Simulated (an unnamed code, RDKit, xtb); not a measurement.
# Isomers of C5H6ClNO, a sample narrowed down, part 2 of 2

Which of a sample of isomers of C5H6ClNO is the most stable in the gas at 298.15 K, and what are its properties? The sample is small against all isomers, and the most stable one of this formula need not be in it.

xtb, the unnamed code and PySCF; isolated molecules. Earlier steps stand in the parts before.

## Step 10: c194a at MP2/def2-TZVPP

Contents of input.yaml:

```yaml
crystal:
  periodic: [false, false, false]
  atoms:
    - {symbol: C, position_ang: [1.427547, -1.193223, -0.210629]}
    - {symbol: C, position_ang: [0.021971, -0.626469, 0.027632]}
    - {symbol: C, position_ang: [-0.813894, -0.353453, -1.201440]}
    - {symbol: C, position_ang: [-1.190113, 0.945276, -1.157727]}
    - {symbol: C, position_ang: [0.080766, 0.741063, 0.749161]}
    - {symbol: Cl, position_ang: [-2.160566, 1.841234, -2.264628]}
    - {symbol: N, position_ang: [-0.698414, 1.603691, -0.020285]}
    - {symbol: O, position_ang: [0.686917, 1.031990, 1.765045]}
    - {symbol: H, position_ang: [1.981581, -1.224001, 0.748203]}
    - {symbol: H, position_ang: [1.379379, -2.217995, -0.628003]}
    - {symbol: H, position_ang: [1.993437, -0.556080, -0.919196]}
    - {symbol: H, position_ang: [-0.523746, -1.312427, 0.718119]}
    - {symbol: H, position_ang: [-1.082956, -1.074131, -1.980072]}
    - {symbol: H, position_ang: [-0.823378, 2.596533, 0.179298]}
basis:
  gaussian:
    orbitals: def2-TZVPP
correlation:
  method: mp2
  frozen_orbitals: {C: 1, H: 0, "N": 1, Cl: 5, O: 1}
```

Started as:

```
$ dft run input.yaml --threads 4 --pin off --max-ram 7830MiB --events-out events.jsonl --progress --plain --runs-dir runs
```

The program printed:

```text
Warning: RAYON_NUM_THREADS=4 ignored (pool sized by the plan → 4); use --threads N
Functional definition: HF
  name "HF"
  exchange = exact_x
  correlation = 0
2089 factors; integrals over basis functions are off by at most 1.1e-3 eV
mean field evaluation 1: about -21266.6480 eV, gradient 5.0e1 eV
mean field evaluation 2: about -21267.0816 eV, gradient 5.0e1 eV
mean field evaluation 4: about -21272.9436 eV, gradient 6.8e0 eV
mean field evaluation 8: about -21273.1030 eV, gradient 6.4e-1 eV
mean field evaluation 16: about -21273.1062 eV, gradient 5.6e-6 eV
mean field -21273.10622622 eV, -781.7722343842 hartree, gradient 5.6e-6 eV, S^2 0.000000; 0 other end points of the search recorded, 0 dependent functions left out; unrestricted orbitals would lower it
12 core orbitals not correlated: weight in the atoms' cores, before any rotation towards them, 1.000 or more for the frozen orbitals, at most 0.000 for the correlated occupied ones
reference -21273.10622622 eV, -781.7722343842 hartree; 22, 22 occupied and 309, 309 virtual orbitals, 2089 factors
second order -38.83692191 eV of doubles, -0.00000000 eV of singles
Total energy: -21311.94314813 eV, -783.1994649399 hartree
```

Wall time 11 s (4 threads of Arm Neoverse V1, shared host); peak memory 1.3 GiB.

## Step 11: c046a at CCSD(T)/def2-SVP

Contents of input.yaml:

```yaml
basis:
  gaussian:
    orbitals: def2-SVP
crystal:
  periodic: [false, false, false]
  atoms:
    - {symbol: C, position_ang: [1.856828, -1.792216, 0.008863]}
    - {symbol: C, position_ang: [0.952433, -0.718125, -0.476618]}
    - {symbol: C, position_ang: [-0.093396, 0.779210, -1.555692]}
    - {symbol: C, position_ang: [-0.703528, 0.708361, -0.322407]}
    - {symbol: C, position_ang: [-1.836332, 1.414514, 0.318526]}
    - {symbol: Cl, position_ang: [-0.520946, 1.827277, -2.856769]}
    - {symbol: N, position_ang: [0.944957, -0.121050, -1.641160]}
    - {symbol: O, position_ang: [-0.021482, -0.264967, 0.375526]}
    - {symbol: H, position_ang: [2.389609, -1.483194, 0.931301]}
    - {symbol: H, position_ang: [1.292513, -2.717754, 0.245761]}
    - {symbol: H, position_ang: [2.597335, -2.015621, -0.778906]}
    - {symbol: H, position_ang: [-1.520091, 1.954342, 1.235725]}
    - {symbol: H, position_ang: [-2.649393, 0.715140, 0.605733]}
    - {symbol: H, position_ang: [-2.246225, 2.151686, -0.396821]}
correlation:
  method: ccsd_t
  frozen_orbitals: {C: 1, H: 0, "N": 1, Cl: 5, O: 1}
```

Started as:

```
$ dft run input.yaml --threads 4 --pin off --max-ram 7830MiB --events-out events.jsonl --progress --plain --runs-dir runs
```

The program printed (excerpt; [...] marks lines left out):

```text
Warning: RAYON_NUM_THREADS=4 ignored (pool sized by the plan → 4); use --threads N
[... 2 set-up lines as earlier in the session ...]
[...]
1483 factors; integrals over basis functions are off by at most 1.0e-3 eV
[...]
mean field -21258.62702816 eV, -781.2401336701 hartree, gradient 2.2e-6 eV, S^2 0.000000; 0 other end points of the search recorded, 0 dependent functions left out; unrestricted orbitals would lower it
12 core orbitals not correlated: weight in the atoms' cores, before any rotation towards them, 1.000 or more for the frozen orbitals, at most 0.000 for the correlated occupied ones
reference -21258.62702816 eV, -781.2401336701 hartree; 22, 22 occupied and 112, 112 virtual orbitals, 1483 factors
second order -31.31426952 eV of doubles, -0.00000000 eV of singles
cycle   1  -31.59305711 eV  change   -2.8e-1 eV  update   1.4e-1
[...]
cycle  10  -32.65858606 eV  change    2.1e-5 eV  update   1.6e-5
perturbative correction -1.22818975 eV, -0.0451351410 hartree
Total energy: -21292.51380398 eV, -782.4854497119 hartree
```

Wall time 33 s (4 threads of Arm Neoverse V1, shared host); peak memory 1.3 GiB.

For c194a, c046a, c488a the log finds that unrestricted Hartree-Fock orbitals lie lower, a sign to watch the closed-shell reference there.

## Step 12: The ranking

Energies in kcal/mol from c194a; G adds the thermal terms to the CCSD(T)/def2-SVP + MP2/def2-TZVPP - MP2/def2-SVP energy. The columns left of the relaxed level are at the tight-binding geometries.

| label | SMILES | spin | GFN2-xTB | HF/STO-3G | r2SCAN-D4/def2-SVP | PBE-D3(BJ)/def2-SVP | HF/def2-SVP | MP2/def2-SVP | CCSD(T)/def2-SVP + MP2/def2-TZVPP - MP2/def2-SVP | G | share at equilibrium | T1 |
| --- | --- | --- | --- | --- | --- | --- | --- | --- | --- | --- | --- | --- |
| c194a | C[C@@H]1C=C(Cl)NC1=O | singlet | 0.0 | 0.0 | 0.0 | 0.0 | 0.0 | 0.0 | 0.0 | 0.0 | 68.1 % | 0.014 |
| c046a | Cc1nc(Cl)c(C)o1 | singlet | -6.1 | -20.9 | 3.5 | 2.7 | 5.2 | 1.5 | 1.6 | 0.5 | 30.3 % | 0.012 |
| c488a | Cc1nc(C)c(Cl)o1 | singlet | -4.7 | -18.6 | 5.5 | 5.0 | 7.6 | 3.8 | 3.5 | 2.2 | 1.6 % | 0.013 |

Lowest found: c194a, `C[C@@H]1C=C(Cl)NC1=O`, a singlet. Bond lengths: C1–C2 1.534 Å, C2–C3 1.511 Å, C3–C4 1.353 Å, C2–C5 1.547 Å, C4–Cl6 1.723 Å, C4–N7 1.403 Å, C5–N7 1.394 Å, C5–O8 1.218 Å, C1–H9 1.108 Å, C1–H10 1.108 Å, C1–H11 1.108 Å, C2–H12 1.116 Å, C3–H13 1.095 Å, N7–H14 1.020 Å. Some angles: C1–C2–C3 116.6°, C1–C2–C5 111.4°, C3–C2–C5 103.9°, C2–C3–C4 107.5°, C3–C4–Cl6 129.4°, C3–C4–N7 112.3°, Cl6–C4–N7 118.3°, C2–C5–N7 105.6°, C2–C5–O8 128.2°, N7–C5–O8 126.2°.

```xyz
14

C     1.4275   -1.1932   -0.2106
C     0.0220   -0.6265    0.0276
C    -0.8139   -0.3535   -1.2014
C    -1.1901    0.9453   -1.1577
C     0.0808    0.7411    0.7492
Cl   -2.1606    1.8412   -2.2646
N    -0.6984    1.6037   -0.0203
O     0.6869    1.0320    1.7650
H     1.9816   -1.2240    0.7482
H     1.3794   -2.2180   -0.6280
H     1.9934   -0.5561   -0.9192
H    -0.5237   -1.3124    0.7181
H    -1.0830   -1.0741   -1.9801
H    -0.8234    2.5965    0.1793
```

## Step 13: Summary of results

This closing draws on all 2 parts.

| quantity | value |
| --- | --- |
| lowest structure found | C[C@@H]1C=C(Cl)NC1=O, singlet |
| next finalist | Cc1nc(Cl)c(C)o1, singlet, 0.5 kcal/mol higher in G |
| share at equilibrium, among the finalists | 68.1 % |
| funnel | 25 starts, 25 minima at GFN2-xTB, 7 screening runs, 3 relaxed, 3 ranked |

In words: The search ends on `C[C@@H]1C=C(Cl)NC1=O`. Its margin of 0.5 kcal/mol is inside the likely error of CCSD(T)/def2-SVP + MP2/def2-TZVPP - MP2/def2-SVP with harmonic terms (about 1.5 kcal/mol), so the order of the first two is not settled. r2SCAN-D4/def2-SVP, PBE-D3(BJ)/def2-SVP, HF/def2-SVP and MP2/def2-SVP already put its bonding pattern lowest among the structures in one piece; GFN2-xTB favours the singlet Cc1nc(Cl)c(C)o1; HF/STO-3G favours the singlet N#C[C@@H]1COC[C@H]1Cl (c619b, not a finalist). Lowest found is not proven lowest: the search is finite, and each finalist counts with one conformer. Only 12 drawn patterns were tried, so whole families of isomers are missing, and the result ranks this sample alone. The lowest isomer need not be the one that is made and kept in a bottle, which depends on barriers.
